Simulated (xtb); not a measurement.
**C6H10Zr (Zr(C5H4Me)H3): GFN2-xTB (ALPB methanol, surface grid vtight)**

Aim: a geometry optimisation of C6H10Zr (Zr(C5H4Me)H3). 

The results are computed with xtb 6.7.1 later snapshot.

**1. The molecule**

The species is C6H10Zr (17 atoms), meant as a singlet with charge 0. SMILES: `[H][Zr+]1234([H])([H])<-[cH]5[cH]->1[cH]->2[c-]->3(C)[cH]->45`. The shape was relaxed beforehand at GFN2-xTB. This is one conformer, not always the lowest. The run starts from this shape.

Some bond lengths: Zr1–C2 2.530 Å, C2–C3 1.506 Å, Zr1–C4 2.558 Å, C2–C4 1.416 Å, Zr1–C5 2.586 Å, C4–C5 1.414 Å, Zr1–C6 2.586 Å, C5–C6 1.413 Å, Zr1–C7 2.558 Å, C2–C7 1.417 Å, C6–C7 1.414 Å, C3–H8 1.091 Å, C3–H9 1.093 Å, C3–H10 1.091 Å, C4–H11 1.086 Å, C5–H12 1.085 Å. Some angles: Zr1–C2–C3 120.6°, Zr1–C2–C4 74.9°, Zr1–C2–C7 74.9°, C3–C2–C4 126.1°, C3–C2–C7 126.1°, C4–C2–C7 107.5°, C2–Zr1–C4 32.3°, C2–Zr1–C5 53.3°, C2–Zr1–C6 53.3°, C2–Zr1–C7 32.3°.

**2. A structure relaxation at GFN2-xTB (ALPB methanol, surface grid vtight)**

The input, input.inp:

```
$gbsa
   gbsagrid=vtight
$end
```

The input, coord:

```
$coord
     -0.570640597853     -0.793401513424     -3.168919532907  zr
      0.682021055639      0.938740349669      1.107039358328  c
      2.354353086888      3.233037940316      1.309164464618  c
     -1.994700410849      0.933014479511      1.116034454681  c
     -2.825953138549     -1.606229411409      1.089521597153  c
     -0.669265404297     -3.179161848503      1.095871076932  c
      1.494508802922     -1.612125356918      1.123272105739  c
      4.184477249543      2.880641812596      0.426246624671  h
      2.680576507782      3.710382759396      3.291524963873  h
      1.474118658037      4.859392934953      0.395878725848  h
     -3.187741205109      2.583104434273      1.369408933471  h
     -4.763716101263     -2.233353923128      1.325000369543  h
     -0.675293630635     -5.215266158742      1.336017472849  h
      3.429512765493     -2.243312779804      1.383733057496  h
      2.706182296770     -1.027141737779     -4.358161977657  h
     -1.888535597167      2.209826832876     -4.372334923592  h
     -2.429923234611     -3.438148813883     -4.469240079262  h
$end
```

Started as:

```sh
$ xtb coord --alpb methanol -I input.inp -o --gfn 2 > xtb.out
```

Output:

```text
* xtb version 6.7.1
[...]
      * Solvation model:               ALPB
        Solvent                        methanol
[...]
        Solvent mass                       3.2040E+01 g/mol
[...]
          :  # basis functions                  44          :
[...]
          :  # electrons                        38          :
[...]
          :  Hamiltonian                  GFN2-xTB          :
[...]
          :  net charge                          0          :
          :  unpaired electrons                  0          :
[...]
   *** convergence criteria satisfied after 14 iterations ***
[...]
   *** GEOMETRY OPTIMIZATION CONVERGED AFTER 6 ITERATIONS ***
[...]
   *** convergence criteria satisfied after 3 iterations ***
[...]
         ::                     SUMMARY                     ::
         :::::::::::::::::::::::::::::::::::::::::::::::::::::
         :: total energy             -19.618713907416 Eh    ::
         :: w/o Gsasa/hb/shift       -19.591928028240 Eh    ::
         :: gradient norm              0.000366192456 Eh/a0 ::
         :: HOMO-LUMO gap              2.167376479057 eV    ::
         ::.................................................::
         :: SCC energy               -19.905994499000 Eh    ::
         :: -> isotropic ES            0.055730492277 Eh    ::
         :: -> anisotropic ES         -0.018024164801 Eh    ::
         :: -> anisotropic XC          0.003925880737 Eh    ::
         :: -> dispersion             -0.023078063472 Eh    ::
         :: -> Gsolv                  -0.049945198114 Eh    ::
         ::    -> Gelec               -0.023159318938 Eh    ::
         ::    -> Gsasa               -0.010782971961 Eh    ::
         ::    -> Ghb                 -0.019947827031 Eh    ::
         ::    -> Gshift               0.003944919816 Eh    ::
[...]
        19        2.0000           -0.3861670             -10.5081 (HOMO)
        20                         -0.3065173              -8.3408 (LUMO)
[...]
     #   Z          covCN         q      C6AA      α(0)
     1  40          6.187     1.188   132.737    17.312
     2   6          3.798    -0.019    20.919     6.512
     3   6          3.759    -0.137    23.196     6.866
     4   6          3.740    -0.092    22.346     6.745
     5   6          3.717    -0.084    22.223     6.734
     6   6          3.717    -0.083    22.216     6.733
     7   6          3.740    -0.093    22.350     6.745
     8   1          0.924     0.088     1.903     2.157
     9   1          0.924     0.115     1.651     2.009
    10   1          0.924     0.087     1.905     2.158
    11   1          0.925     0.126     1.569     1.959
    12   1          0.925     0.117     1.639     2.002
    13   1          0.925     0.117     1.639     2.002
    14   1          0.925     0.126     1.568     1.958
[...]
     #   Z sym  total        # sym  WBO       # sym  WBO       # sym  WBO
 ---------------------------------------------------------------------------
     1  40      3.848 --    15      0.656    16      0.655    17      0.628
                             7      0.333     4      0.333     5      0.316
                             6      0.315     2      0.310
     2   6      3.981 --     4      1.255     7      1.254     3      0.990
                             1      0.310
     3   6      3.977 --     2      0.990     8      0.955    10      0.954
                             9      0.954
     4   6      3.975 --     5      1.283     2      1.255    11      0.903
                             1      0.333
     5   6      3.979 --     6      1.294     4      1.283    12      0.911
                             1      0.316
     6   6      3.979 --     5      1.294     7      1.283    13      0.911
                             1      0.315
[...]
molecular dipole:
                 x           y           z       tot (Debye)
 q only:        0.384       0.536       3.462
   full:        0.272       0.380       2.312       5.995
molecular quadrupole (traceless):
[...]
          | TOTAL ENERGY              -19.618713907416 Eh   |
          | GRADIENT NORM               0.000366192456 Eh/α |
          | HOMO-LUMO GAP               2.167376479057 eV   |
           -------------------------------------------------
[...]
```

Standard error:

```text
normal termination of xtb
```

Wall time 0.078 s (1 thread of Arm Neoverse V2, shared host).

Steps, from the record of the run:

```
step  energy from the first frame kept (eV)
   0                                 0.0000
   1                                -0.0472
   2                                -0.0592
   3                                -0.0597
   4                                -0.0599
   5                                -0.0600
```

After the run. Some bond lengths: Zr1–C2 2.451 Å, C2–C3 1.505 Å, Zr1–C4 2.486 Å, C2–C4 1.424 Å, Zr1–C5 2.522 Å, C4–C5 1.420 Å, Zr1–C6 2.522 Å, C5–C6 1.418 Å, Zr1–C7 2.486 Å, C2–C7 1.424 Å, C6–C7 1.420 Å, C3–H8 1.091 Å, C3–H9 1.091 Å, C3–H10 1.091 Å, C4–H11 1.087 Å, C5–H12 1.086 Å. Some angles: Zr1–C2–C3 121.7°, Zr1–C2–C4 74.6°, Zr1–C2–C7 74.6°, C3–C2–C4 126.1°, C3–C2–C7 126.1°, C4–C2–C7 107.5°, C2–Zr1–C4 33.5°, C2–Zr1–C5 55.2°, C2–Zr1–C6 55.2°, C2–Zr1–C7 33.5°.

**3. What came out**

Level: GFN2-xTB (ALPB methanol, surface grid vtight).

| quantity | value |
| --- | --- |
| total energy at the end | -19.61871 Eh |
| dipole moment | 6.00 D |
| HOMO energy | -10.51 eV |
| LUMO energy | -8.34 eV |
| HOMO–LUMO gap | 2.17 eV |
| dispersion energy | -60.59 kJ/mol |
| solvent term in the energy | -131.1 kJ/mol |
| mean polarisability (D4 model) | 120.5 bohr³ |

What this shows: At the final geometry: Some bond lengths: Zr1–C2 2.451 Å, C2–C3 1.505 Å, Zr1–C4 2.486 Å, C2–C4 1.424 Å, Zr1–C5 2.522 Å, C4–C5 1.420 Å, Zr1–C6 2.522 Å, C5–C6 1.418 Å, Zr1–C7 2.486 Å, C2–C7 1.424 Å, C6–C7 1.420 Å, C3–H8 1.091 Å, C3–H9 1.091 Å, C3–H10 1.091 Å, C4–H11 1.087 Å, C5–H12 1.086 Å. Some angles: Zr1–C2–C3 121.7°, Zr1–C2–C4 74.6°, Zr1–C2–C7 74.6°, C3–C2–C4 126.1°, C3–C2–C7 126.1°, C4–C2–C7 107.5°, C2–Zr1–C4 33.5°, C2–Zr1–C5 55.2°, C2–Zr1–C6 55.2°, C2–Zr1–C7 33.5°. The optimisation took 6 steps and changed the energy by -0.060 eV. Mulliken charges run from -0.50 on H17 to +1.19 on Zr1.
